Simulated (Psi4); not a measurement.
**Cl2H2NNbO (SMILES [NH2][Nb](=[O])([Cl])[Cl]): PBE0/def2-SVPD (density fitting, core potential, sweep point 2)**

We compute the energy of Cl2H2NNbO. 

The results are computed with Psi4 1.11.

### Step 1. The molecule

Cl2H2NNbO: 7 atoms, total charge 0, spin state singlet. SMILES: `[NH2][Nb](=[O])([Cl])[Cl]`. The shape is that of a PBE0-D4/def2-TZVP optimisation.

Bond lengths: N1–Nb2 1.940 Å, Nb2–O3 1.681 Å, Nb2–Cl4 2.301 Å, Nb2–Cl5 2.301 Å, N1–H6 1.012 Å, N1–H7 1.010 Å. Angles: N1–Nb2–O3 103.7°, N1–Nb2–Cl4 110.0°, N1–Nb2–Cl5 110.0°, O3–Nb2–Cl4 110.6°, O3–Nb2–Cl5 110.6°, Cl4–Nb2–Cl5 111.6°, Nb2–N1–H6 123.9°, Nb2–N1–H7 125.1°, H6–N1–H7 111.0°.

### Step 2. The energy at PBE0/def2-SVPD (density fitting, core potential, sweep point 2)

Contents of input.in:

```
memory 1.6 GB

molecule molecule1 {
  0 1
  N     -0.622400     0.486800     0.922400
  Nb     0.432700    -0.340500    -0.479100
  O      1.598200    -1.212500     0.361800
  Cl    -0.888300    -1.749800    -1.730000
  Cl     1.417000     1.280200    -1.783000
  H     -1.417300     1.088500     0.749200
  H     -0.458500     0.379400     1.913100
  symmetry c1
}

set {
  basis    def2-SVPD
  scf_type df
  soscf    true
}

E, wfn = energy("pbe0", return_wfn=True)
```

Command:

```
$ psi4 -n 1 input.in input.out
```

input.out:

```text
Psi4 1.11 release

   => Loading Basis Set <=

    Name: DEF2-SVPD
    Role: ORBITAL
    Keyword: BASIS

    !!!  WARNING: ECP capability is in beta. Please check occupations closely.  !!!

         ---------------------------------------------------------
                                   SCF
                              RKS Reference
                        1 Threads,   1525 MiB Core
         ---------------------------------------------------------

  ==> Geometry <==

    Molecular point group: c1
    Full point group: C1

    Geometry (in Angstrom), charge = 0, multiplicity = 1:

[... 97 lines left out ...]
    Weights Tolerance      =       1.00E-15
[... 56 lines left out ...]
   @DF-RKS iter SAD: -1107.13455953056177   -1.10713e+03   0.00000e+00
[... 1 line left out ...]
   @DF-RKS iter   2: -1097.24966480104354    9.87682e+00   2.85433e-02 DIIS/ADIIS
[... 1 line left out ...]
   @DF-RKS iter   4: -1107.91867364998780   -5.51555e-02   2.47212e-03 SOKS, nmicro=5
[... 1 line left out ...]
   @DF-RKS iter   6: -1107.97418603277038   -3.05820e-04   6.01863e-06 SOKS, nmicro=5
[... 1 line left out ...]
  Energy and wave function converged.
[... 26 lines left out ...]
    Final Occupation by Irrep:
              A
    DOCC [    32 ]
    NA   [    32 ]
    NB   [    32 ]

  @DF-RKS Final Energy: -1107.97418655954789

   => Energetics <=

    Nuclear Repulsion Energy =            313.9816920488976848
    One-Electron Energy =               -2171.1241431757307510
    Two-Electron Energy =                 809.0594545449506541
    DFT Exchange-Correlation Energy =     -59.8911899776655687
    Empirical Dispersion Energy =           0.0000000000000000
    VV10 Nonlocal Energy =                  0.0000000000000000
    Total Energy =                      -1107.9741865595481158

Computation Completed

Properties will be evaluated at   0.000000,   0.000000,   0.000000 [a0]

Properties computed using the SCF density matrix

 Multipole Moments:

 ------------------------------------------------------------------------------------
     Multipole            Electronic (a.u.)      Nuclear  (a.u.)        Total (a.u.)
 ------------------------------------------------------------------------------------

 L = 1.  Multiply by 2.5417464519 to convert [e a0] to [Debye]
 Dipole X            :          4.7939807           -5.7117843           -0.9178036
 Dipole Y            :         -3.4347943            4.1470769            0.7122826
 Dipole Z            :         12.1216815          -11.3242840            0.7973975
 Magnitude           :                                                    1.4090964

 ------------------------------------------------------------------------------------

	total time  =         34 seconds =       0.57 minutes

    Psi4 run time: 0:00:33.94
```

Run time: 36 s. Hardware: 1 thread of Intel Xeon Platinum 8259CL at 2.50GHz (Skylake/Cascade Lake), shared host; peak memory 0.89 GiB.

### Step 3. Results

Level: PBE0/def2-SVPD (density fitting, core potential, sweep point 2).

| quantity | value |
| --- | --- |
| total energy | -1107.97419 Eh |
| dipole moment | 3.58 D |
| HOMO energy | -8.90 eV |
| LUMO energy | -2.59 eV |
| HOMO–LUMO gap | 6.31 eV |
